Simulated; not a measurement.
# YAgS2 (I-III-VI2 or I-V-VI2 ordering on rocksalt lattice): from bands to localised orbitals, part 3 of 4

Aim: build maximally localised Wannier functions for YAgS2 (I-III-VI2 or I-V-VI2 ordering on rocksalt lattice) from several sets of trial orbitals, and check spreads and centres, and how well the models interpolate the bands. The runs, in order: PBE, anion s p, 4×4×4; PBE, anion s p, 4×4×2; PBE, anion s p, 6×6×4; PBE, anion p, 4×4×4; PBE, metal d and anion p, 4×4×4; PBE, metal d, 4×4×4; r2SCAN, anion s p, 4×4×4; r2SCAN, metal d and anion p, disentangled, 4×4×4; r2SCAN, metal d and anion p, 4×4×4 (level, trial orbitals, Wannier mesh).

Plane waves, PAW. The steps go on from the part before.

### 7 PBE, metal d, 4×4×4

The input, input.yaml:

```yaml
crystal:
  lattice:
    - [3.9389632129, 0.0, 0.0]
    - [0.0, 3.9389632129, 0.0]
    - [0.0, 0.0, 5.4340929071]
  atoms:
    - { symbol: Ag, position: [0.0, 0.0, 0.0] }
    - { symbol: S, position: [0.0, 0.0, 0.5] }
    - { symbol: "Y", position: [0.5, 0.5, 0.5] }
    - { symbol: S, position: [0.5, 0.5, 0.0] }
kpoints:
  mp_grid: { grid: [6, 6, 4] }
  band_path:
    path:
      - [[0.0, 0.0, 0.0], [0.0, 0.5, 0.0], [0.5, 0.5, 0.0], [0.0, 0.0, 0.0], [0.0, 0.0, 0.5], [0.0, 0.5, 0.5], [0.5, 0.5, 0.5], [0.0, 0.0, 0.5]]
      - [[0.0, 0.5, 0.0], [0.0, 0.5, 0.5]]
      - [[0.5, 0.5, 0.0], [0.5, 0.5, 0.5]]
    npoints: 10
hamiltonian:
  xc: pbe
scf:
  occupations: { method: fermi_dirac, width: 0.02 }
  n_extra_bands: 6
output:
  forces: false
  stress: false
  eigenvalues: true
  wannier:
    kmesh: [4, 4, 4]
    projections: [{ species: Ag, l: d, shell: 4 }, { species: "Y", l: d, shell: 4 }]
    minimise: true
    write_hr: true
    conv_tol: 1.0e-08
    max_iter: 3000
```

Started as:

```
> dft run input.yaml --threads 4 --pin off --max-ram 3686MiB --backend cpu --events-out ev --progress --plain --runs-dir out
```

Standard output:

```text
Warning: RAYON_NUM_THREADS=4 ignored (pool sized by the plan → 4); use --threads N
scf.n_extra_bands = 6 over 21 filled bands (N_el = 42.0): the run solves 27 bands
Engine: dft, aarch64-unknown-linux-gnu
Pseudopotentials: kind: paw
Pseudopotential: Ag, paw, valence charge 19, recommended cutoff 420 eV (normal), Ag.paw
Pseudopotential: S, paw, valence charge 6, recommended cutoff 420 eV (normal), S.paw
Pseudopotential: Y, paw, valence charge 11, recommended cutoff 420 eV (normal), Y.paw
Functional definition: PBE
  parameter kappa = 0.804
  parameter beta = 0.06672455060314922
  exchange = pbe_x(kappa = kappa, mu = beta*pi^2/3)
  correlation = pbe_c(beta = beta)
Crystal: 4 atoms, lattice volume = 84.312 Å³
Basis set: ecut = 420 eV, 1651 PW (Γ)
Bands: 27, of which v1, the nominal top of the filled ones, is band 21 counted from 1 (20 counted from 0)
Symmetry: 16 space group operations
Space group: P4/mmm (ITA 123), of the structure as read, at distance tolerance 4.4e-5 Å
k-points: 30 of 144
Non-local potential: Ag, projectors of the file, l = 0: 3, l = 1: 2, l = 2: 2, l = 3: 1
Non-local potential: S, projectors of the file, l = 0: 2, l = 1: 2, l = 2: 2
Non-local potential: Y, projectors of the file, l = 0: 3, l = 1: 2, l = 2: 2, l = 3: 1
PAW form: soft (Blöchl's): semilocal exchange-correlation on the pseudo side does not see the compensation charge
PAW one-centre angular grid: Ag, 590 points (default); XC on 64 Gauss nodes
PAW one-centre angular grid: S, 110 points (default); XC on 64 Gauss nodes
PAW one-centre angular grid: Y, 590 points (default); XC on 64 Gauss nodes
Initial density: superposition of atomic densities (neutral atoms: chi_scale 0, normalization atom), corrected by the library's trained network
Initial wavefunctions: pseudopotential atomic-orbital guess
Functional: x = pbe(κ = 0.804, μ = 0.2195149727645171), c = pbe(β = 0.06672455060314922)
SCF iter   1: F=—  HF=-13248.304897 eV  |F-HF|=—  |Δ(HF+E_count)|=         —  Δρ=1.62e-3  dr2=2.47e-3  ethr=1.77e-3  ⟨swp⟩=5.9  Hψ=3270  notcnv=0
preconditioner: auto → Kerker (q_TF=auto, 2.429 Å⁻¹)  [metal: Δε(μ)=0.020 eV  Ē_g=7.924 eV  σ=0.020 eV  W_gap=0.24  n_scr=20 (ndim 8)  ℏωp=20.6 eV  f_vac=0.000  D(μ)=3.35/eV (n_scr^D=28)]
SCF iter   2: F=—  HF=-13248.307140 eV  |F-HF|=—  |Δ(HF+E_count)|=   2.24e-3  Δρ=7.95e-4  dr2=5.33e-4  ethr=5.89e-6  ⟨swp⟩=2.7  Hψ=1607  notcnv=0  defer=13
SCF iter   3: F=—  HF=-13248.307225 eV  |F-HF|=—  |Δ(HF+E_count)|=   8.49e-5  Δρ=2.62e-4  dr2=8.33e-5  ethr=1.27e-6  ⟨swp⟩=2.1  Hψ=1074  notcnv=0  defer=13
SCF iter   4: F=—  HF=-13248.307205 eV  |F-HF|=—  |Δ(HF+E_count)|=   1.94e-5  Δρ=9.26e-5  dr2=1.32e-5  ethr=1.98e-7  ⟨swp⟩=2.2  Hψ=1099  notcnv=0  defer=13
SCF iter   5: F=—  HF=-13248.307204 eV  |F-HF|=—  |Δ(HF+E_count)|=   1.45e-6  Δρ=3.07e-5  dr2=1.32e-6  ethr=3.14e-8  ⟨swp⟩=2.4  Hψ=1239  notcnv=0  defer=13
SCF iter   6: F=-13248.307204 eV  HF=-13248.307204 eV  |F-HF|=1.81e-8  |Δ(HF+E_count)|=   5.12e-8  Δρ=8.32e-6  dr2=8.43e-8  ethr=2.38e-10  ⟨swp⟩=4.7  Hψ=2632  notcnv=0
SCF 1 converged in 6 iterations: F = -13248.307204 eV  dr2 = 8.43e-8
NSCF: frozen V_eff on 93 k-points
NSCF: frozen V_eff on 22 k-points
the Wannier pass solved 22 of the 64 points of its mesh, and has the states at the others by symmetry: states obtained by the crystal's operations at points that were solved too leave a residual of 3.21e-13 eV (read by the count's bands and the next), within 6.67e-6 eV
NSCF: frozen V_eff on 22 k-points
the Wannier pass solved 22 of the 64 points of its mesh, and has the states at the others by symmetry: states obtained by the crystal's operations at points that were solved too leave a residual of 2.41e-13 eV (read by the count's bands and the next), within 6.67e-6 eV
SCF converged after 6 iterations
Free energy (F): -13248.307204 eV
Harris-Foulkes:  -13248.307204 eV  (|F-HF|=1.81e-8)
Internal energy: -13248.302851 eV  (E = F + TS)
E sigma→0 (E₀):  -13248.305027 eV
Entropy (-TS):   -0.004353 eV (-1.088 meV/atom)
Fermi energy:    10.500444 eV
--- Per-component energies (eV) ---
  E_band       = -426.523110
  E_kinetic    = 1046.840600
  E_local      = -3975.527363  (includes V_loc(G=0)·N_el)
  E_nonlocal   = 188.499699
  E_hartree    = 1700.253934
  E_xc         = -553.097575
  E_vxc        = -609.714777  (∫ρ·V_xc dr)
  E_paw        = -7929.710819  (= ΣΔE_a)
  E_vpaw       = -477.138657  (= ΣTr[D̂ρ^β])
  E_aug_tail   = 0.000323  (compensation charges beyond the density's cutoff)
  E_ewald      = -3725.561649
  E_smearing   = -0.004353  (= −TS)
  E_closure    = -0.000000  (closes the sum)
  Σ components = -13248.307204   (vs F -13248.307204, Δ=0.00e0)
--- Band table (eV; the first three rows and the last of 30) ---
  k-point 0: bands = ["-80.6394", "-44.2052", "-44.1235", "-44.1235", "-32.9597", "-12.9341", "-12.9341", "-12.9148", "-3.3611", "-2.1659", "5.9048", "6.5516", "6.8316", "6.8316", "6.8680", "7.0011", "7.3706", "7.3706", "8.6875", "8.7405", "8.7405", "9.8310", "11.4182", "12.1050", "12.5683", "12.5683", "13.1532"]
  k-point 1: bands = ["-80.6394", "-44.2053", "-44.1235", "-44.1235", "-32.9596", "-12.9340", "-12.9340", "-12.9267", "-3.2612", "-2.1049", "5.3236", "6.5695", "6.6093", "6.6093", "6.7838", "6.8712", "7.6981", "7.6981", "8.3575", "8.5203", "8.5203", "9.8005", "12.0957", "12.4219", "13.0900", "13.0900", "13.1514"]
  k-point 2: bands = ["-80.6394", "-44.2053", "-44.1235", "-44.1235", "-32.9595", "-12.9386", "-12.9338", "-12.9338", "-3.1564", "-2.0438", "5.0093", "6.1432", "6.4722", "6.4722", "6.5877", "6.8744", "8.1291", "8.1291", "8.1351", "8.1351", "8.4165", "9.7695", "12.0864", "12.9979", "13.6788", "13.6788", "14.1344"]
  k-point 29: bands = ["-80.6394", "-44.2051", "-44.1247", "-44.1247", "-32.9451", "-13.0562", "-13.0562", "-12.9112", "-2.8329", "-1.5735", "5.2167", "5.7882", "5.7882", "6.4862", "6.4862", "6.6073", "7.2503", "7.4341", "7.5767", "7.5767", "8.3039", "12.6189", "12.6189", "13.6620", "14.0423", "14.3625", "14.3946"]
Wannier search: line search 1 of at most 3000: gauge-dependent spread (as the search counts it) 0.6302016 Å², largest recent change 9.5e-2 Å² and fall left 1.6e-4 Å² against conv_tol 1.0e-8 Å², 0 stops escaped
```

Wall time 3.7 s (4 threads of Arm Neoverse V2, shared host); peak memory 0.4 GiB.

wannier.win names the bands that the functions span: combinations of 11-27 (counted from 1; 21 are filled by count, though the bands overlap). Combinations are drawn from entangled bands, so such a model needn't follow any one band.

The head of wannier.spreads.toml:

```toml
omega_i_ang2 = 27.2701047466807
omega_d_ang2 = 0.00000000000000000000000007435079934052128
omega_od_ang2 = 0.6298633216369417
omega_total_ang2 = 27.899968068317644
least_projectability = 0.3851994954119731
b_vectors_match_mmn = true
n_iter = 8
converged = true
rejected_fitted_steps = 0
```

The functions (centres in Å, on-site energies from the highest level of the last filled band):

```
 n      x      y      z  spread (Å²)  on-site (eV)  nearest atoms  distance (Å)
 1  0.000  0.000  0.000        2.002        -4.195            Ag1          0.00
 2  0.000  0.000  0.000        1.612        -3.758            Ag1          0.00
 3  0.000  0.000  0.000        1.612        -3.758            Ag1          0.00
 4  0.000  0.000  0.000        1.208        -3.729            Ag1          0.00
 5  0.000  0.000  0.000        1.720        -4.030            Ag1          0.00
 6  1.969  1.969  2.717        5.146        -0.792             Y3          0.00
 7  1.969  1.969  2.717        3.783         0.241             Y3          0.00
 8  1.969  1.969  2.717        3.783         0.241             Y3          0.00
 9  1.969  1.969  2.717        2.548         0.824             Y3          0.00
10  1.969  1.969  2.717        4.487        -0.552             Y3          0.00
```

The largest hoppings ⟨m, 0|H|n, R⟩, one of each Hermitian pair (signs follow the phases of the functions):

```
 m   n       R  distance (Å)  t (eV)
 6   6   0 0 1          5.43   1.117
 7   7   1 0 0          3.94   0.934
 8   8   0 1 0          3.94   0.934
10  10   1 1 0          5.57   0.849
10  10  1 -1 0          5.57   0.849
 9   9   0 1 0          3.94  -0.598
 9   9   1 0 0          3.94  -0.598
10   6  1 -1 0          5.57   0.527
 6  10  1 -1 0          5.57   0.527
10   6   1 1 0          5.57  -0.527
 6  10   1 1 0          5.57  -0.527
 8   8   1 0 0          3.94  -0.469
 7   7   0 1 0          3.94  -0.469
 6   9   0 1 0          3.94  -0.456
```

Interpolated bands at the corners of the path, eV from the highest level of the last filled band (the lowest 2 left out):

```
point     e3     e4     e5     e6     e7     e8    e9   e10
    Γ  -3.80  -3.76  -3.63  -0.80   1.48   1.94  1.94  2.52
    X  -4.39  -3.89  -3.73  -3.52  -1.93   0.15  2.14  2.78
    M  -3.63  -3.38  -3.23   0.66   0.66   2.72  3.50  3.72
    Γ  -3.80  -3.76  -3.63  -0.80   1.48   1.94  1.94  2.52
    Z  -4.10  -4.04  -3.76  -0.86   1.42   1.46  2.83  2.83
    R  -4.50  -4.45  -4.23  -3.60  -3.20  -3.16  0.45  2.95
    A  -3.91  -3.38  -3.20  -2.77  -0.11  -0.11  3.41  3.73
    Z  -4.10  -4.04  -3.76  -0.86   1.42   1.46  2.83  2.83
    X  -4.39  -3.89  -3.73  -3.52  -1.93   0.15  2.14  2.78
    R  -4.50  -4.45  -4.23  -3.60  -3.20  -3.16  0.45  2.95
    M  -3.63  -3.38  -3.23   0.66   0.66   2.72  3.50  3.72
    A  -3.91  -3.38  -3.20  -2.77  -0.11  -0.11  3.41  3.73
```

Along the path each interpolated band stays within 0.30, 0.28, 0.31, 0.34, 0.42, 1.48, 2.10, 2.10, 1.34, 0.97 eV of the nearest computed level, from the lowest band up.

Misses of an eV or more mean that the model does not follow those bands.

### 8 r2SCAN, anion s p, 4×4×4

input.yaml, as its differences from that of step 7:

```diff
@@ -19,3 +19,3 @@
 hamiltonian:
-  xc: pbe
+  xc: r2scan
 scf:
@@ -29,3 +29,3 @@
     kmesh: [4, 4, 4]
-    projections: [{ species: Ag, l: d, shell: 4 }, { species: "Y", l: d, shell: 4 }]
+    projections: [{ species: S, l: s, shell: 3 }, { species: S, l: p, shell: 3 }]
     minimise: true
```

Started as:

```
> dft run input.yaml --threads 4 --pin off --max-ram 3686MiB --backend cpu --events-out ev --progress --plain --runs-dir out
```

Standard output, cut to the lines that bear on the results:

```text
Warning: RAYON_NUM_THREADS=4 ignored (pool sized by the plan → 4); use --threads N
scf.n_extra_bands = 6 over 21 filled bands (N_el = 42.0): the run solves 27 bands
[...]
[... 1 set-up line as earlier in the session ...]
Pseudopotential: Ag, paw, valence charge 19, recommended cutoff 500 eV (meta_gga), Ag.paw
Pseudopotential: S, paw, valence charge 6, recommended cutoff 500 eV (meta_gga), S.paw
Pseudopotential: Y, paw, valence charge 11, recommended cutoff 500 eV (meta_gga), Y.paw
Functional definition: r2SCAN
[...]
Crystal: 4 atoms, lattice volume = 84.312 Å³
Basis set: ecut = 500 eV, 2123 PW (Γ), exchange–correlation on 120×120×160 points (64 copies of the dense FFT grid, shifted against one another)
[...]
WARN: eigensolver did not converge in 2 slots of this pass, the one above among them; of largest residual over every band (k=16): 1 band(s) unlocked (lowest unlocked band 26, counted from 0; max residual 6.70e-5 eV among the unlocked bands, 6.70e-5 eV over every band); of lowest unlocked [...]
SCF converged after 8 iterations
Free energy (F): -13281.150716 eV
[...]
E sigma→0 (E₀):  -13281.150008 eV
Entropy (-TS):   -0.001416 eV (-0.354 meV/atom)
Fermi energy:    10.463183 eV
[...]
--- Band table (eV; the first three rows and the last of 30) ---
[... band rows left out ...]
[...]
Wannier search: line search 1 of at most 3000: gauge-dependent spread (as the search counts it) 3.8423427 Å², largest recent change 1.1e-1 Å² and fall left 2.8e-4 Å² against conv_tol 1.0e-8 Å², 0 stops escaped
WARN: <dir> 66 periodic images of 56 elements of H(R) lie 4.88e-4 to 1.95e-3 Å beyond their element's nearest image, near the 9.77e-4 Å window within which an element is shared among its images; whether they share it moves the interpolated H(k) by 3.2e-2 eV (Frobenius norm, root mean [...]
```

Run time: 4.8 s. Hardware: 4 threads of Arm Neoverse V2, shared host; peak memory 0.54 GiB.

The eigensolver's warning concerns residuals under 0.0001 eV, too small to move the results.

wannier.win names the bands that the functions span: 9-10, combinations of 11-21 (counted from 1; 21 are filled by count, though the bands overlap). Combinations are drawn from entangled bands, so such a model needn't follow any one band.

The head of wannier.spreads.toml:

```toml
omega_i_ang2 = 18.16907516448373
omega_d_ang2 = 0.002817919379790738
omega_od_ang2 = 2.2271010631034067
omega_total_ang2 = 20.398994146966928
least_projectability = 0.7741166553780924
b_vectors_match_mmn = true
n_iter = 41
converged = true
rejected_fitted_steps = 1
```

The functions (centres in Å, on-site energies from the highest level of the last filled band):

```
n       x       y       z  spread (Å²)  on-site (eV)  nearest atoms  distance (Å)
1   0.012   0.014   3.143        2.826        -5.844             S2          0.43
2   1.821   2.118   0.557        2.169        -7.097             S4          0.60
3   0.380   0.369   2.559        2.117        -7.297             S2          0.55
4  -0.524   0.137   2.589        2.112        -7.242             S2          0.56
5   0.124  -0.528   2.591        2.112        -7.238             S2          0.56
6   1.822   2.117  -0.558        2.168        -7.097             S4          0.60
7   2.317   1.992   0.000        3.447        -3.839             S4          0.35
8   1.947   1.622   0.000        3.447        -3.839             S4          0.35
```

Along the path each interpolated band stays within 0.01, 0.02, 0.66, 0.37, 0.50, 0.63, 0.57, 0.63 eV of the nearest computed level, from the lowest band up.

(Part 3 of 4 ends here.)
